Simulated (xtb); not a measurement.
# GFN1-xTB (ddCOSMO ch2cl2) run of C2H7BF− (SMILES [BH3-]C(C)F)

Aim: a structure relaxation of C2H7BF−. 

The calculation is run with xtb 6.7.1.

3 further runs of the same task are left out: 3 set aside as unsound or not needed.

## 1. The structure to begin with

The species is C2H7BF− (11 atoms), meant as a singlet with charge -1. SMILES: `[BH3-]C(C)F`. The shape is that of a GFN2-xTB optimisation. The run starts from this shape.

Bond lengths: B1–C2 1.653 Å, C2–C3 1.523 Å, C2–F4 1.426 Å, B1–H5 1.216 Å, B1–H6 1.216 Å, B1–H7 1.225 Å, C2–H8 1.103 Å, C3–H9 1.097 Å, C3–H10 1.087 Å, C3–H11 1.089 Å. Some angles: B1–C2–C3 114.0°, B1–C2–F4 113.5°, C3–C2–F4 105.9°, B1–C2–H8 111.4°, C3–C2–H8 108.5°, F4–C2–H8 102.8°, C2–B1–H5 109.9°, C2–B1–H6 110.5°, C2–B1–H7 106.7°, C2–C3–H9 112.4°.

## 2. A structure relaxation at GFN1-xTB (ddCOSMO ch2cl2)

geo.gen reads:

```
11 C
 B C F H
   1  1     -0.81862000      1.11174000      0.11520000
   2  2     -0.10598000     -0.21991000     -0.55579000
   3  2      0.93286000     -0.88340000      0.33950000
   4  3     -1.03260000     -1.24595000     -0.90630000
   5  4     -1.65006000      1.56452000     -0.64742000
   6  4     -1.32966000      0.83004000      1.18207000
   7  4      0.06990000      1.93728000      0.28549000
   8  4      0.36877000      0.02130000     -1.52225000
   9  4      1.38163000     -1.76894000     -0.12654000
  10  4      1.71734000     -0.16337000      0.55953000
  11  4      0.46643000     -1.18331000      1.27650000
```

Started as:

```bash
$ xtb geo.gen --gfn1 --cosmo ch2cl2 --chrg -1 --opt --pop | tee run.log
```

The log of the run:

```text
* xtb version 6.7.1
[...]
[WARNING] Please study the warnings concerning your input carefully
-1- prog_main_parseArguments: The use of '--gfn1' is discouraged, please use '--gfn 1' next time
########################################################################
[...]
      * Solvation model:               COSMO
        Solvent                        ch2cl2
[...]
        Solvent mass                       8.4930E+01 g/mol
[...]
          :  # basis functions                  30          :
[...]
          :  # electrons                        26          :
[...]
          :  Hamiltonian                  GFN1-xTB          :
[...]
          :  net charge                         -1          :
          :  unpaired electrons                  0          :
[...]
   *** convergence criteria satisfied after 11 iterations ***
[...]
   *** GEOMETRY OPTIMIZATION CONVERGED AFTER 5 ITERATIONS ***
[...]
   *** convergence criteria satisfied after 3 iterations ***
[...]
         ::                     SUMMARY                     ::
         :::::::::::::::::::::::::::::::::::::::::::::::::::::
         :: total energy             -14.854046132827 Eh    ::
         :: w/o Gsasa/hb/shift       -14.843065266022 Eh    ::
         :: gradient norm              0.000361082377 Eh/a0 ::
         :: HOMO-LUMO gap              7.710796940316 eV    ::
         ::.................................................::
         :: SCC energy               -14.971245581148 Eh    ::
         :: -> electrostatic           0.146755290147 Eh    ::
         :: -> Gsolv                  -0.106484818924 Eh    ::
         ::    -> Gelec               -0.095503952119 Eh    ::
         ::    -> Gsasa               -0.010980866805 Eh    ::
         ::    -> Ghb                  0.000000000000 Eh    ::
         ::    -> Gshift               0.000000000000 Eh    ::
         :: repulsion energy           0.119862938796 Eh    ::
         :: dispersion energy         -0.002663490476 Eh    ::
         :: halogen bond corr.         0.000000000000 Eh    ::
[...]
        13        2.0000           -0.3850816             -10.4786 (HOMO)
        14                         -0.1017150              -2.7678 (LUMO)
[...]
     #   Z sym  total        # sym  WBO       # sym  WBO       # sym  WBO
 ---------------------------------------------------------------------------
     1   5      3.828 --     6      0.954     5      0.953     7      0.950
                             2      0.939
     2   6      3.766 --     3      1.009     8      0.977     1      0.939
                             4      0.828
     3   6      3.996 --     2      1.009    11      0.987     9      0.987
                            10      0.986
     4   9      0.908 --     2      0.828
     5   1      0.981 --     1      0.953
     6   1      0.978 --     1      0.954
     7   1      0.980 --     1      0.950
     8   1      1.026 --     2      0.977
     9   1      1.011 --     3      0.987
    10   1      1.010 --     3      0.986
[...]
          | TOTAL ENERGY              -14.854046132827 Eh   |
          | GRADIENT NORM               0.000361082377 Eh/α |
          | HOMO-LUMO GAP               7.710796940316 eV   |
           -------------------------------------------------
[...]
```

Standard error:

```text
normal termination of xtb
```

Wall time 0.28 s (1 thread of Arm Neoverse V2, shared host).

Step by step:

```csv
step,energy from the first frame kept (eV)
0,0.0000
1,-0.0122
2,-0.0145
3,-0.0151
4,-0.0152
```

After the run. Bond lengths: B1–C2 1.633 Å, C2–C3 1.528 Å, C2–F4 1.418 Å, B1–H5 1.220 Å, B1–H6 1.221 Å, B1–H7 1.220 Å, C2–H8 1.103 Å, C3–H9 1.092 Å, C3–H10 1.090 Å, C3–H11 1.091 Å. Some angles: B1–C2–C3 115.4°, B1–C2–F4 111.0°, C3–C2–F4 105.1°, B1–C2–H8 112.2°, C3–C2–H8 108.7°, F4–C2–H8 103.5°, C2–B1–H5 109.4°, C2–B1–H6 110.4°, C2–B1–H7 108.0°, C2–C3–H9 110.7°.

## 3. Results

Level: GFN1-xTB (ddCOSMO ch2cl2).

```
                  quantity          value
   total energy at the end   -14.85405 Eh
               HOMO energy      -10.48 eV
               LUMO energy       -2.77 eV
             HOMO–LUMO gap        7.71 eV
         dispersion energy   -6.99 kJ/mol
solvent term in the energy  -279.6 kJ/mol
```

**Reading.** At the final geometry: Bond lengths: B1–C2 1.633 Å, C2–C3 1.528 Å, C2–F4 1.418 Å, B1–H5 1.220 Å, B1–H6 1.221 Å, B1–H7 1.220 Å, C2–H8 1.103 Å, C3–H9 1.092 Å, C3–H10 1.090 Å, C3–H11 1.091 Å. Some angles: B1–C2–C3 115.4°, B1–C2–F4 111.0°, C3–C2–F4 105.1°, B1–C2–H8 112.2°, C3–C2–H8 108.7°, F4–C2–H8 103.5°, C2–B1–H5 109.4°, C2–B1–H6 110.4°, C2–B1–H7 108.0°, C2–C3–H9 110.7°. The optimisation took 5 steps and changed the energy by -0.015 eV.
